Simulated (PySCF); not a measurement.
# SnH2Cl2 (SMILES [Cl][SnH2][Cl]) at MP2/ccECP-cc-pVTZ (core potential)

What is the vertical ionisation energy of SnH2Cl2 at MP2/ccECP-cc-pVTZ (core potential)? 

The calculation is run with PySCF 2.14.0.

## Step 1: The molecule

The species is SnH2Cl2 (5 atoms), meant as a singlet with charge 0. As SMILES, `[Cl][SnH2][Cl]`. Geometry: relaxed at PBE0-D4/def2-TZVP.

Bond lengths: Cl1–Sn2 2.316 Å, Sn2–Cl3 2.316 Å, Sn2–H4 1.695 Å, Sn2–H5 1.695 Å. Angles: Cl1–Sn2–Cl3 106.5°, Cl1–Sn2–H4 107.8°, Cl1–Sn2–H5 107.8°, Cl3–Sn2–H4 107.8°, Cl3–Sn2–H5 107.8°, H4–Sn2–H5 118.6°.

## Step 2: A single-point energy at MP2/ccECP-cc-pVTZ (core potential)

File input.xyz:

```xyz
5

Cl    -1.795300    -0.326200     1.206500
Sn     0.192400    -0.102900     0.038600
Cl    -0.250400     1.295500    -1.753900
H      0.602200    -1.626300    -0.582100
H      1.301000     0.686300     1.049400
```

File run.py:

```python
from pyscf import gto, mp

molecule = gto.M(
    atom='input.xyz',
    verbose=4,
    max_memory=1860,
    basis='ccecp-cc-pvtz',
    ecp='ccecp',
    spin=0,
)

calc0 = molecule.RHF()
calc0.conv_tol = 1e-10
calc0.kernel()
if not calc0.converged:
    calc0 = calc0.newton().run(calc0.mo_coeff, calc0.mo_occ)

pt = mp.MP2(calc0).run()
e_final = pt.e_tot
print(f'total energy: {e_final:.8f} hartree')
```

Launch:

```
$ OMP_NUM_THREADS=1 python run.py
```

The program printed:

```text
PySCF version 2.14.0

[INPUT] num. atoms = 5
[INPUT] num. electrons = 20
[INPUT] charge = 0
[INPUT] spin (= nelec alpha-beta = 2S) = 0
[INPUT] symmetry False subgroup None
[INPUT] Mole.unit = angstrom
[INPUT] Symbol           X                Y                Z      unit          X                Y                Z       unit  Magmom
[INPUT]  1 Cl    -1.795300000000  -0.326200000000   1.206500000000 AA   -3.392625311432  -0.616428661833   2.279954569288 Bohr   0.0
[INPUT]  2 Sn     0.192400000000  -0.102900000000   0.038600000000 AA    0.363583306366  -0.194452818218   0.072943428408 Bohr   0.0
[INPUT]  3 Cl    -0.250400000000   1.295500000000  -1.753900000000 AA   -0.473187421591   2.448140194374  -3.314390649875 Bohr   0.0
[INPUT]  4 H      0.602200000000  -1.626300000000  -0.582100000000 AA    1.137993072213  -3.073261596380  -1.100009577109 Bohr   0.0
[INPUT]  5 H      1.301000000000   0.686300000000   1.049400000000 AA    2.458533688059   1.296919039289   1.983078595119 Bohr   0.0

nuclear repulsion = 27.0011036595268
number of shells = 39
number of NR pGTOs = 233
number of NR cGTOs = 115
basis = ccecp-cc-pvtz
ecp = ccecp

******** <class 'pyscf.scf.hf.RHF'> ********
method = RHF
initial guess = minao
damping factor = 0
level_shift factor = 0
DIIS = <class 'pyscf.scf.diis.CDIIS'>
diis_start_cycle = 1
diis_space = 8
diis_damp = 0
SCF conv_tol = 1e-10
SCF conv_tol_grad = None
SCF max_cycles = 50
direct_scf = True
direct_scf_tol = 1e-13
Set gradient conv threshold to 1e-05
Initial guess from minao.
init E= -33.5026201581606
  HOMO = -0.360261762007939  LUMO = 0.00871635690793138  gap/eV = 10.04041
cycle= 1 E= -33.9631011935607  delta_E= -0.46  |g|= 0.328  |ddm|= 3.12
  HOMO = -0.432861156167396  LUMO = 0.0511434021604495  gap/eV = 13.17043
cycle= 2 E= -34.0010492134023  delta_E= -0.0379  |g|= 0.136  |ddm|= 0.987
  HOMO = -0.44765348696653  LUMO = 0.0778537548245699  gap/eV = 14.29978
cycle= 3 E= -34.0073680537106  delta_E= -0.00632  |g|= 0.0221  |ddm|= 0.23
  HOMO = -0.447106838498378  LUMO = 0.0818955502006822  gap/eV = 14.39489
cycle= 4 E= -34.0076828019744  delta_E= -0.000315  |g|= 0.0044  |ddm|= 0.0718
  HOMO = -0.446742169437975  LUMO = 0.0824267431418093  gap/eV = 14.39942
cycle= 5 E= -34.007698090873  delta_E= -1.53e-05  |g|= 0.00159  |ddm|= 0.0131
  HOMO = -0.447052510453227  LUMO = 0.0821912788600807  gap/eV = 14.40146
cycle= 6 E= -34.0077001212297  delta_E= -2.03e-06  |g|= 0.000476  |ddm|= 0.00479
  HOMO = -0.447036993845228  LUMO = 0.0822626816275864  gap/eV = 14.40298
cycle= 7 E= -34.0077003557889  delta_E= -2.35e-07  |g|= 5.68e-05  |ddm|= 0.00212
  HOMO = -0.447032695307501  LUMO = 0.0822654494717294  gap/eV = 14.40294
cycle= 8 E= -34.0077003580561  delta_E= -2.27e-09  |g|= 1.46e-05  |ddm|= 0.000208
  HOMO = -0.44703432251264  LUMO = 0.0822644313065684  gap/eV = 14.40295
cycle= 9 E= -34.0077003581724  delta_E= -1.16e-10  |g|= 3.21e-06  |ddm|= 4.18e-05
  HOMO = -0.447034428387033  LUMO = 0.0822644685601235  gap/eV = 14.40296
cycle= 10 E= -34.00770035818  delta_E= -7.6e-12  |g|= 7.02e-07  |ddm|= 1.13e-05
  HOMO = -0.447034436848791  LUMO = 0.0822645062194405  gap/eV = 14.40296
Extra cycle  E= -34.0077003581805  delta_E= -4.26e-13  |g|= 3.03e-07  |ddm|= 1.67e-06
converged SCF energy = -34.0077003581805

******** <class 'pyscf.mp.mp2.RMP2'> ********
nocc = 10, nmo = 115
E(RMP2) = -34.505494236915  E_corr = -0.497793878734501
E(SCS-RMP2) = -34.5060879691235  E_corr = -0.49838761094304
E_corr(same-spin) = -0.114190434851955
E_corr(oppo-spin) = -0.383603443882546
total energy: -34.50549424 hartree
```

Run time: 5.1 s. Hardware: 1 thread of Intel Xeon Platinum 8488C (Sapphire Rapids), shared host; peak memory 0.35 GiB.

## Step 3: The doublet cation at the same level

File input.py:

```python
from pyscf import gto, scf, mp

molecule = gto.M(
    atom='''
Cl    -3.392625    -0.616429     2.279955
Sn     0.363583    -0.194453     0.072943
Cl    -0.473187     2.448140    -3.314391
H      1.137993    -3.073262    -1.100010
H      2.458534     1.296919     1.983079
''',
    unit='bohr',
    ecp='ccecp',
    verbose=4,
    charge=1,
    basis='ccecp-cc-pvtz',
    max_memory=1860,
    spin=1,
)

hf = scf.UHF(molecule)
hf.conv_tol = 1e-10
hf.kernel()
if not hf.converged:
    hf = hf.newton().run(hf.mo_coeff, hf.mo_occ)

pt = mp.MP2(hf).run()
etot = pt.e_tot
print(f'total energy: {etot:.8f} hartree')
```

Launch:

```
$ OMP_NUM_THREADS=1 python input.py
```

The program printed:

```text
PySCF version 2.14.0

[... 133 lines left out ...]
converged SCF energy = -33.5843598784051  <S^2> = 0.79183501  2S+1 = 2.0414064
[... 1 line left out ...]
******** <class 'pyscf.mp.ump2.UMP2'> ********
nocc = (np.int64(10), np.int64(9)), nmo = (115, 115)
E(UMP2) = -34.0814331904706  E_corr = -0.497073312065513
E(SCS-UMP2) = -34.0784527199827  E_corr = -0.494092841577609
E_corr(same-spin) = -0.118148230270393
E_corr(oppo-spin) = -0.37892508179512
total energy: -34.08143319 hartree
```

It took 8.7 s on 1 thread of Intel Xeon Platinum 8488C (Sapphire Rapids), shared host; peak memory 0.35 GiB.

## Step 4: Results

Level: MP2/ccECP-cc-pVTZ (core potential).

```
                                                                  quantity         value
                                             singlet SnH2Cl2: total energy  -34.50549 Eh
                     singlet SnH2Cl2: dipole moment (Hartree–Fock density)        2.82 D
                      singlet SnH2Cl2: HOMO energy (Hartree–Fock orbitals)     -12.16 eV
                      singlet SnH2Cl2: LUMO energy (Hartree–Fock orbitals)       2.24 eV
                    singlet SnH2Cl2: HOMO–LUMO gap (Hartree–Fock orbitals)      14.40 eV
                                       singlet SnH2Cl2: correlation energy    -497.8 mEh
                                              doublet cation: total energy  -34.08143 Eh
doublet cation: HOMO energy (Hartree–Fock orbitals) (highest over α and β)     -15.36 eV
 doublet cation: LUMO energy (Hartree–Fock orbitals) (lowest over α and β)     -10.87 eV
                                        doublet cation: correlation energy    -497.1 mEh
                         doublet cation: ⟨S²⟩ of the reference determinant         0.792
                        vertical ionisation energy (to the doublet cation)     11.539 eV
```

Removing an electron at fixed nuclei costs 11.54 eV (266 kcal/mol).
